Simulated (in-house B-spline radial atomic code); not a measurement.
# Ts⁹⁺: density, ELF and screening along the radius

How do the shells of Ts⁹⁺ show in real space, and how much do the settings move them?

Method: several methods, spin-polarised, as named in each step; spherical all-electron atom at the radial basis limit. Code: in-house B-spline radial atomic code version 1.

## (1) The atom as given

| Quantity | Value |
| --- | --- |
| element | tennessine (Z = 117) |
| charge | +9 |
| electrons | 108 |
| configuration | [Rn] 5f14 6d6 7s2 |
| nucleus | point (non-relativistic runs) or finite (X2C runs) |

The outer shells:

[Rn] 5f14 6d6 7s2
```
[Rn] core
5f [↑↓][↑↓][↑↓][↑↓][↑↓][↑↓][↑↓]
6d [↑↓][↑ ][↑ ][↑ ][↑ ]
7s [↑↓]
```

Where spins are not typed, each open shell is filled with up spins first.

The configuration is taken from the isoelectronic series, and need not be the lowest at this charge.

## (2) LDA (VWN5), X2C, [Rn] 5f14 6d6 7s2

Settings of the run:

```ini
Z = 117
electrons = 108.0
configuration = [Rn] 5f14 6d6 7s2
hamiltonian = x2c
method = lda,vwn
spin_polarised = True
nucleus = fermi
rms_radius = 6.128898200322215
mass_number = 294
atomic_mass = 294.21084
speed_of_light = 137.035999084
```

Run with:

```bash
$ python run_scf.py task.json out
```

task.json lists these runs, among others, and the program works through them in turn.

From the run's result record (rounded, not every field):

```text
{
  "status": "converged",
  "scf [iteration, energy, orbital gradient]": [
    [1, -52964.4333451, 4.0],
    [2, -52988.8229461, 0.659],
    [3, -52996.2075177, 0.189],
    [4, -52996.5626618, 0.0794],
    [5, -52996.5987912, 0.021],
    [6, -52996.6030354, 0.0027],
    [7, -52996.6031323, 0.00129],
    [8, -52996.6031657, 6.79e-06],
    [9, -52996.6031657, 1.19e-06],
    [10, -52996.6031657, 5.8e-08]
  ],
  "energy [hartree]": {"total": -52996.6031657, "kinetic": 79805.8889723, "nuclear": -150218.947585, "coulomb": 18170.1527238, "xc": -753.697277084},
  "orbitals [hartree, bohr; first row names the columns]": [
    ["name", "occ", "eps", "<r>", "<r^2>", "<1/r>", "r_max"],
    ["1s up", 1.0, -7924.4006, 0.0079018, 9.7208e-05, 270.36, 0.0034725],
    ["1s down", 1.0, -7924.4004, 0.0079018, 9.7208e-05, 270.36, 0.0034725],
    ["2s up", 1.0, -1652.9011, 0.036445, 0.0016544, 68.892, 0.031008],
    ["2s down", 1.0, -1652.8902, 0.036445, 0.0016544, 68.892, 0.031008],
    ["2p up", 3.0, -1226.2416, 0.037842, 0.0017875, 35.254, 0.028571],
    ["2p down", 3.0, -1226.2311, 0.037842, 0.0017875, 35.254, 0.028571],
    ["3s up", 1.0, -451.77122, 0.098339, 0.011263, 22.522, 0.091762],
    ["3s down", 1.0, -451.76494, 0.098339, 0.011263, 22.522, 0.091763],
    ["3p up", 3.0, -338.47731, 0.10841, 0.013792, 13.862, 0.10053],
    ["3p down", 3.0, -338.47115, 0.10841, 0.013792, 13.862, 0.10053],
    ["3d up", 5.0, -266.38322, 0.1024, 0.012256, 11.705, 0.084574],
    ["3d down", 5.0, -266.37435, 0.1024, 0.012256, 11.705, 0.084575],
    ["4s up", 1.0, -135.71636, 0.21138, 0.050734, 9.1366, 0.20419],
    ["4s down", 1.0, -135.70643, 0.21138, 0.050735, 9.1364, 0.20419],
    ["4p up", 3.0, -98.938016, 0.23886, 0.065039, 6.261, 0.23008],
    ["4p down", 3.0, -98.928642, 0.23886, 0.065037, 6.261, 0.23008],
    ["4d up", 5.0, -72.077827, 0.24997, 0.071891, 5.3565, 0.23575],
    ["4d down", 5.0, -72.067167, 0.24997, 0.071886, 5.3566, 0.23576],
    ["5s up", 1.0, -40.564347, 0.41461, 0.19265, 4.1072, 0.40444],
    ["5s down", 1.0, -40.545103, 0.41461, 0.19265, 4.1073, 0.40443],
    ["5p up", 3.0, -28.042952, 0.48065, 0.25956, 2.9945, 0.46482],
    ["5p down", 3.0, -28.024141, 0.48061, 0.2595, 2.9944, 0.46485],
    ["4f up", 7.0, -49.619364, 0.23646, 0.064305, 4.9392, 0.19745],
    ["4f down", 7.0, -49.60928, 0.23645, 0.064298, 4.9394, 0.19745],
    ["5d up", 5.0, -18.186784, 0.54422, 0.33525, 2.493, 0.51474],
    ["5d down", 5.0, -18.165935, 0.54388, 0.33476, 2.4941, 0.51477],
    ["6s up", 1.0, -12.11201, 0.81904, 0.74557, 1.8335, 0.7847],
    ["6s down", 1.0, -12.049417, 0.81644, 0.74096, 1.8423, 0.78315],
    ["6p up", 3.0, -8.4084284, 0.99231, 1.095, 1.3611, 0.93875],
    ["6p down", 3.0, -8.3115409, 0.98937, 1.0893, 1.3677, 0.93568],
    ["5f up", 7.0, -9.7596772, 0.62336, 0.44766, 2.075, 0.55623],
    ["5f down", 7.0, -9.7292127, 0.62165, 0.44494, 2.0797, 0.55601],
    ["6d up", 5.0, -5.4589378, 1.2325, 1.6946, 1.0563, 1.1415],
    ["6d down", 1.0, -5.3477699, 1.235, 1.7037, 1.0556, 1.1392],
    ["7s up", 1.0, -4.8130962, 1.5994, 2.8231, 0.86333, 1.5468],
    ["7s down", 1.0, -4.7295503, 1.6123, 2.8674, 0.85279, 1.5529]
  ],
  "sum_r [bohr^k]": {"-1": 1413.969, "1": 45.91103, "2": 37.80015},
  "radius_at_0.001 [bohr]": 2.858,
  "radius_enclosing_fraction [bohr]": {"0.5": 0.2795, "0.9": 0.9957, "0.99": 1.844},
  "slater [hartree]": {
    "F0(6d up,6d up)": 0.72859,
    "F2(6d up,6d up)": 0.39956,
    "F4(6d up,6d up)": 0.27574,
    "F0(6d up,6d down)": 0.72787,
    "F2(6d up,6d down)": 0.39865,
    "F4(6d up,6d down)": 0.27492,
    "F0(6d up,7s up)": 0.61967,
    "G2(6d up,7s up)": 0.19652,
    "F0(6d up,7s down)": 0.61637,
    "F0(6d down,6d down)": 0.72716,
    "F2(6d down,6d down)": 0.39775,
    "F4(6d down,6d down)": 0.27411,
    "F0(6d down,7s up)": 0.61921,
    "F0(6d down,7s down)": 0.61591,
    "G2(6d down,7s down)": 0.19564,
    "F0(7s up,7s up)": 0.56086,
    "F0(7s up,7s down)": 0.55868,
    "F0(7s down,7s down)": 0.55654
  }
}
```

It took 0.35 s on 1 thread, shared host.

radius_at_0.001 is where the density falls to 0.001 electrons per bohr³.

Fields along the radius, from the same record (one point in 2):

```tsv
r (bohr)	4πr²n (1/bohr)	ELF	screened charge r·V (e)	reduced gradient s	4πr²(n↑−n↓)
0.00244	222.5	0.9966	114.0	0.8312	-0.0003406
0.00379	227.1	0.9806	112.7	0.8361	-0.0004297
0.00590	199.4	0.8457	110.8	0.8752	-0.0006442
0.00919	161.2	0.3918	108.0	0.7724	-0.0007918
0.0143	171.3	0.3585	104.2	0.3781	0.002864
0.0223	237.3	0.7157	98.86	0.3165	0.03316
0.0347	234.6	0.6541	91.83	0.4823	0.1585
0.0540	194.2	0.3394	82.83	0.2902	0.3731
0.0841	249.7	0.6916	71.55	0.2687	0.2046
0.131	176.4	0.3548	58.83	0.3524	0.09133
0.204	196.1	0.6821	45.16	0.2430	0.6085
0.317	95.10	0.3225	32.85	0.4544	0.1816
0.494	83.79	0.6408	21.91	0.2798	1.076
0.770	40.59	0.4551	14.26	0.4759	0.9721
1.20	16.40	0.5417	10.34	0.6244	4.730
1.87	3.205	0.4302	9.120	1.525	0.9609
2.90	0.08681	0.05480	9.002	8.131	0.009517
4.52	0.00006	0.00004	9.000	138.7	0.00000
```

## (3) PBE, X2C, [Rn] 5f14 6d6 7s2

Settings: those of step 2 with these lines changed.

```diff
@@ -4,3 +4,3 @@
 hamiltonian = x2c
-method = lda,vwn
+method = pbe,pbe
 spin_polarised = True
```

From the record:

```text
{
  "status": "converged",
  "iterations": 10,
  "energy [hartree]": {"total": -53029.5349219, "kinetic": 79940.1215952, "nuclear": -150355.520025, "coulomb": 18172.8929823, "xc": -787.029474745},
  "orbitals [hartree, bohr; first row names the columns]": [
    ["name", "occ", "eps", "<r>"],
    ["1s up", 1.0, -7932.4783, 0.0078915],
    ["1s down", 1.0, -7932.4784, 0.0078915],
    ["2s up", 1.0, -1654.6277, 0.036409],
    ["2s down", 1.0, -1654.6168, 0.036409],
    ["2p up", 3.0, -1226.4398, 0.037834],
    ["2p down", 3.0, -1226.4292, 0.037834],
    ["3s up", 1.0, -452.23241, 0.098259],
    ["3s down", 1.0, -452.22728, 0.098259],
    ["3p up", 3.0, -338.53536, 0.10837],
    ["3p down", 3.0, -338.5304, 0.10837],
    ["3d up", 5.0, -266.36697, 0.10239],
    ["3d down", 5.0, -266.35842, 0.10239],
    ["4s up", 1.0, -135.87352, 0.21123],
    ["4s down", 1.0, -135.86377, 0.21123],
    ["4p up", 3.0, -98.975559, 0.23871],
    ["4p down", 3.0, -98.967269, 0.23871],
    ["4d up", 5.0, -72.070462, 0.24985],
    ["4d down", 5.0, -72.060614, 0.24985],
    ["5s up", 1.0, -40.568976, 0.41477],
    ["5s down", 1.0, -40.547968, 0.41479],
    ["5p up", 3.0, -28.053115, 0.48069],
    ["5p down", 3.0, -28.034434, 0.48073],
    ["4f up", 7.0, -49.595412, 0.23641],
    ["4f down", 7.0, -49.585947, 0.2364],
    ["5d up", 5.0, -18.190174, 0.54407],
    ["5d down", 5.0, -18.171866, 0.5438],
    ["6s up", 1.0, -12.093334, 0.81952],
    ["6s down", 1.0, -12.030315, 0.81614],
    ["6p up", 3.0, -8.3973037, 0.99321],
    ["6p down", 3.0, -8.2884327, 0.9892],
    ["5f up", 7.0, -9.750542, 0.62333],
    ["5f down", 7.0, -9.7227076, 0.62142],
    ["6d up", 5.0, -5.4533516, 1.2318],
    ["6d down", 1.0, -5.3235511, 1.2344],
    ["7s up", 1.0, -4.7996559, 1.5991],
    ["7s down", 1.0, -4.7032816, 1.6139]
  ],
  "sum_r [bohr^k]": {"-1": 1415.566, "1": 45.905, "2": 37.79119}
}
```

Run time: 0.37 s. Hardware: 1 thread, shared host.

The record's radial tables, every 4th point:

```tsv
r (bohr)	4πr²n (1/bohr)	ELF	screened charge r·V (e)	reduced gradient s	4πr²(n↑−n↓)
0.00244	222.9	0.9966	114.0	0.8317	-0.0004165
0.00591	199.2	0.8439	110.8	0.8760	-0.0007960
0.0143	171.3	0.3587	104.2	0.3774	0.002195
0.0347	234.6	0.6539	91.82	0.4828	0.1579
0.0842	249.9	0.6921	71.52	0.2695	0.2017
0.204	196.2	0.6825	45.16	0.2428	0.6063
0.495	83.81	0.6417	21.86	0.2807	1.067
1.20	16.43	0.5431	10.33	0.6236	4.766
2.91	0.08570	0.05550	9.002	8.115	0.008687
```

## (4) Hartree-Fock, X2C, [Rn] 5f14 6d6 7s2

Settings: those of step 3 with these lines changed.

```diff
@@ -4,3 +4,3 @@
 hamiltonian = x2c
-method = pbe,pbe
+method = hf
 spin_polarised = True
```

From the record:

```text
{
  "status": "converged",
  "iterations": 10,
  "energy [hartree]": {"total": -53008.4940567, "kinetic": 79826.4830153, "nuclear": -150240.55345, "coulomb": 18171.1063254, "exact_exchange": -765.529947116},
  "orbitals [hartree, bohr; first row names the columns]": [
    ["name", "occ", "eps", "<r>"],
    ["1s up", 1.0, -7984.746, 0.0078858],
    ["1s down", 1.0, -7984.7466, 0.0078858],
    ["2s up", 1.0, -1673.8895, 0.036391],
    ["2s down", 1.0, -1673.868, 0.036391],
    ["2p up", 3.0, -1241.339, 0.037833],
    ["2p down", 3.0, -1241.3128, 0.037832],
    ["3s up", 1.0, -461.80391, 0.098207],
    ["3s down", 1.0, -461.79542, 0.098207],
    ["3p up", 3.0, -346.25373, 0.10831],
    ["3p down", 3.0, -346.24445, 0.10831],
    ["3d up", 5.0, -272.52838, 0.10246],
    ["3d down", 5.0, -272.50726, 0.10247],
    ["4s up", 1.0, -140.93685, 0.21128],
    ["4s down", 1.0, -140.91165, 0.21129],
    ["4p up", 3.0, -103.17116, 0.23813],
    ["4p down", 3.0, -103.15014, 0.23814],
    ["4d up", 5.0, -75.260425, 0.24919],
    ["4d down", 5.0, -75.227903, 0.24924],
    ["5s up", 1.0, -42.892118, 0.41712],
    ["5s down", 1.0, -42.832692, 0.41723],
    ["5p up", 3.0, -30.076628, 0.48141],
    ["5p down", 3.0, -30.019804, 0.48176],
    ["4f up", 7.0, -51.843173, 0.23583],
    ["4f down", 7.0, -51.827463, 0.23581],
    ["5d up", 5.0, -19.655694, 0.54393],
    ["5d down", 5.0, -19.592781, 0.54456],
    ["6s up", 1.0, -13.049035, 0.82803],
    ["6s down", 1.0, -12.862446, 0.81923],
    ["6p up", 3.0, -9.1265167, 0.99991],
    ["6p down", 3.0, -8.7632929, 0.99007],
    ["5f up", 7.0, -10.46988, 0.62397],
    ["5f down", 7.0, -10.419552, 0.62012],
    ["6d up", 5.0, -5.8013971, 1.2278],
    ["6d down", 1.0, -5.5985661, 1.2352],
    ["7s up", 1.0, -4.9901367, 1.6007],
    ["7s down", 1.0, -4.8325966, 1.6336]
  ],
  "sum_r [bohr^k]": {"-1": 1414.167, "1": 45.932, "2": 37.8823}
}
```

Wall time 0.58 s (1 thread, shared host).

Fields along the radius, from the same record (one point in 4):

```tsv
r (bohr)	4πr²n (1/bohr)	ELF	screened charge r·V (e)	reduced gradient s	4πr²(n↑−n↓)
0.00244	222.8	0.9967	114.0	0.8305	-0.0006479
0.00593	199.0	0.8426	110.7	0.8762	-0.001749
0.0144	171.9	0.3623	104.2	0.3724	-0.001676
0.0349	233.9	0.6495	91.72	0.4847	0.1669
0.0848	250.1	0.6944	71.32	0.2736	0.1889
0.206	196.2	0.6882	44.86	0.2498	0.5939
0.499	83.59	0.6450	21.69	0.2852	1.008
1.21	16.07	0.5479	10.30	0.6322	4.824
2.94	0.08063	0.05923	9.001	8.263	0.003674
```

## (5) AM05, X2C, [Rn] 5f14 6d6 7s2

Settings: those of step 4 with these lines changed.

```diff
@@ -4,3 +4,3 @@
 hamiltonian = x2c
-method = hf
+method = am05
 spin_polarised = True
```

From the record:

```text
{
  "status": "converged",
  "iterations": 10,
  "energy [hartree]": {"total": -53000.6162975, "kinetic": 79832.7702295, "nuclear": -150246.182913, "coulomb": 18170.5669058, "xc": -757.77052009},
  "orbitals [hartree, bohr; first row names the columns]": [
    ["name", "occ", "eps", "<r>"],
    ["1s up", 1.0, -7925.0721, 0.0078999],
    ["1s down", 1.0, -7925.072, 0.0078999],
    ["2s up", 1.0, -1653.1398, 0.036439],
    ["2s down", 1.0, -1653.129, 0.036439],
    ["2p up", 3.0, -1226.1514, 0.037844],
    ["2p down", 3.0, -1226.1408, 0.037844],
    ["3s up", 1.0, -451.83287, 0.098328],
    ["3s down", 1.0, -451.82671, 0.098328],
    ["3p up", 3.0, -338.45122, 0.10841],
    ["3p down", 3.0, -338.44518, 0.10841],
    ["3d up", 5.0, -266.36544, 0.1024],
    ["3d down", 5.0, -266.35649, 0.1024],
    ["4s up", 1.0, -135.73258, 0.21136],
    ["4s down", 1.0, -135.72276, 0.21136],
    ["4p up", 3.0, -98.927201, 0.23885],
    ["4p down", 3.0, -98.918032, 0.23885],
    ["4d up", 5.0, -72.066644, 0.24996],
    ["4d down", 5.0, -72.056082, 0.24995],
    ["5s up", 1.0, -40.557701, 0.41464],
    ["5s down", 1.0, -40.538254, 0.41465],
    ["5p up", 3.0, -28.035248, 0.48068],
    ["5p down", 3.0, -28.017167, 0.48068],
    ["4f up", 7.0, -49.608816, 0.23645],
    ["4f down", 7.0, -49.598803, 0.23644],
    ["5d up", 5.0, -18.180371, 0.54421],
    ["5d down", 5.0, -18.161201, 0.54391],
    ["6s up", 1.0, -12.103634, 0.81927],
    ["6s down", 1.0, -12.041261, 0.81625],
    ["6p up", 3.0, -8.4028023, 0.99274],
    ["6p down", 3.0, -8.2996786, 0.98896],
    ["5f up", 7.0, -9.7522749, 0.62342],
    ["5f down", 7.0, -9.7234249, 0.6216],
    ["6d up", 5.0, -5.455554, 1.2315],
    ["6d down", 1.0, -5.3326052, 1.2338],
    ["7s up", 1.0, -4.8028972, 1.596],
    ["7s down", 1.0, -4.7097782, 1.6114]
  ],
  "sum_r [bohr^k]": {"-1": 1414.313, "1": 45.9008, "2": 37.76605}
}
```

It took 0.37 s on 1 thread, shared host.

The record's radial tables, every 4th point:

```tsv
r (bohr)	4πr²n (1/bohr)	ELF	screened charge r·V (e)	reduced gradient s	4πr²(n↑−n↓)
0.00243	222.4	0.9967	114.0	0.8315	-0.0003080
0.00590	199.3	0.8456	110.8	0.8754	-0.0007483
0.0143	171.2	0.3584	104.2	0.3780	0.002333
0.0347	234.6	0.6541	91.83	0.4824	0.1585
0.0841	249.7	0.6916	71.55	0.2687	0.2038
0.204	196.1	0.6822	45.16	0.2430	0.6072
0.494	83.81	0.6409	21.91	0.2796	1.076
1.20	16.42	0.5423	10.33	0.6235	4.754
2.90	0.08612	0.05453	9.002	8.117	0.008658
```

## (6) Hartree-Fock, X2C, [Rn] 5f14 6d5 7s2 7f1

Settings: those of step 5 with these lines changed.

```diff
@@ -2,5 +2,5 @@
 electrons = 108.0
-configuration = [Rn] 5f14 6d6 7s2
+configuration = [Rn] 5f14 6d5 7s2 7f1
 hamiltonian = x2c
-method = am05
+method = hf
 spin_polarised = True
```

From the record:

```text
{
  "status": "converged",
  "iterations": 10,
  "energy [hartree]": {"total": -53004.9658925, "kinetic": 79823.5701919, "nuclear": -150192.880466, "coulomb": 18129.582692, "exact_exchange": -765.238310543},
  "orbitals [hartree, bohr; first row names the columns]": [
    ["name", "occ", "eps", "<r>"],
    ["1s up", 1.0, -7985.1598, 0.0078858],
    ["1s down", 1.0, -7985.1606, 0.0078858],
    ["2s up", 1.0, -1674.3089, 0.036391],
    ["2s down", 1.0, -1674.2811, 0.03639],
    ["2p up", 3.0, -1241.7584, 0.037833],
    ["2p down", 3.0, -1241.7246, 0.037832],
    ["3s up", 1.0, -462.21238, 0.098207],
    ["3s down", 1.0, -462.20031, 0.098206],
    ["3p up", 3.0, -346.6614, 0.10831],
    ["3p down", 3.0, -346.648, 0.10831],
    ["3d up", 5.0, -272.93818, 0.10246],
    ["3d down", 5.0, -272.90933, 0.10246],
    ["4s up", 1.0, -141.34071, 0.21127],
    ["4s down", 1.0, -141.30762, 0.21129],
    ["4p up", 3.0, -103.57324, 0.23813],
    ["4p down", 3.0, -103.54559, 0.23813],
    ["4d up", 5.0, -75.662657, 0.24918],
    ["4d down", 5.0, -75.620067, 0.24924],
    ["5s up", 1.0, -43.292725, 0.41706],
    ["5s down", 1.0, -43.213833, 0.41721],
    ["5p up", 3.0, -30.473753, 0.4813],
    ["5p down", 3.0, -30.3983, 0.48177],
    ["4f up", 7.0, -52.24496, 0.23581],
    ["4f down", 7.0, -52.223167, 0.23579],
    ["5d up", 5.0, -20.049953, 0.54373],
    ["5d down", 5.0, -19.966839, 0.5444],
    ["6s up", 1.0, -13.435795, 0.82682],
    ["6s down", 1.0, -13.195668, 0.81575],
    ["6p up", 3.0, -9.4979982, 0.99532],
    ["6p down", 3.0, -9.0328128, 0.98315],
    ["5f up", 7.0, -10.859858, 0.62329],
    ["5f down", 7.0, -10.792644, 0.61857],
    ["6d up", 5.0, -6.1346497, 1.2119],
    ["7s up", 1.0, -5.2393836, 1.5725],
    ["7s down", 1.0, -5.0377207, 1.6112],
    ["7f up", 1.0, -2.0399302, 3.1785]
  ],
  "sum_r [bohr^k]": {"-1": 1413.762, "1": 47.68793, "2": 46.89047}
}
```

Run time: 0.59 s. Hardware: 1 thread, shared host.

Fields along the radius, from the same record (one point in 4):

```tsv
r (bohr)	4πr²n (1/bohr)	ELF	screened charge r·V (e)	reduced gradient s	4πr²(n↑−n↓)
0.00290	228.3	0.9937	113.6	0.8259	-0.0009743
0.00744	177.4	0.6171	109.5	0.8634	-0.003179
0.0191	214.2	0.6108	100.9	0.2891	0.01467
0.0491	192.4	0.3354	84.98	0.3814	0.4501
0.126	181.7	0.3820	60.04	0.3848	0.05580
0.324	91.12	0.3040	32.42	0.4334	0.3207
0.831	34.57	0.4584	13.67	0.4922	2.478
2.13	1.294	0.06099	9.351	2.186	0.4017
5.48	0.02633	0.001492	9.001	9.435	0.02633
```

## (7) Results

| run | total energy (hartree) | highest level (eV) | radius holding 50 / 90 / 99 % (bohr) | radius at n = 0.001 (bohr) | ELF minima on the full grid (bohr) |
| --- | --- | --- | --- | --- | --- |
| LDA (VWN5), X2C, [Rn] 5f14 6d6 7s2 | -52996.6032 | -128.70 | 0.280 / 0.996 / 1.84 | 2.86 | 0.011, 0.054, 0.13, 0.32, 0.77 |
| PBE, X2C, [Rn] 5f14 6d6 7s2 | -53029.5349 | -127.98 | 0.279 / 0.996 / 1.84 | 2.86 | 0.011, 0.054, 0.13, 0.32, 0.77 |
| Hartree-Fock, X2C, [Rn] 5f14 6d6 7s2 | -53008.4941 | -131.50 | 0.279 / 0.996 / 1.85 | 2.88 | 0.011, 0.054, 0.13, 0.32, 0.78 |
| AM05, X2C, [Rn] 5f14 6d6 7s2 | -53000.6163 | -128.16 | 0.280 / 0.996 / 1.84 | 2.86 | 0.011, 0.054, 0.13, 0.32, 0.77 |
| Hartree-Fock, X2C, [Rn] 5f14 6d5 7s2 7f1 | -53004.9659 | -55.509 | 0.279 / 1.00 / 2.25 | 4.23 | 0.012, 0.049, 0.13, 0.32, 0.83, 2.7 |

**Reading.** In the first run ELF has 5 minima on the grid, which mark the borders between shells. On the record's full grid the screened charge (r times the electrostatic potential) falls from 116.7 near the nucleus to 9.00 at 5.6 bohr; far out it tends to the net charge, 9. The radius that holds 99 % of the electrons runs from 1.84 bohr (AM05, X2C, [Rn] 5f14 6d6 7s2) to 2.25 bohr (Hartree-Fock, X2C, [Rn] 5f14 6d5 7s2 7f1). The grid is coarse (about 25 % a step), so the places of minima are rough. For X2C runs ELF uses the non-relativistic kinetic energy density, and the fields carry no picture-change correction.
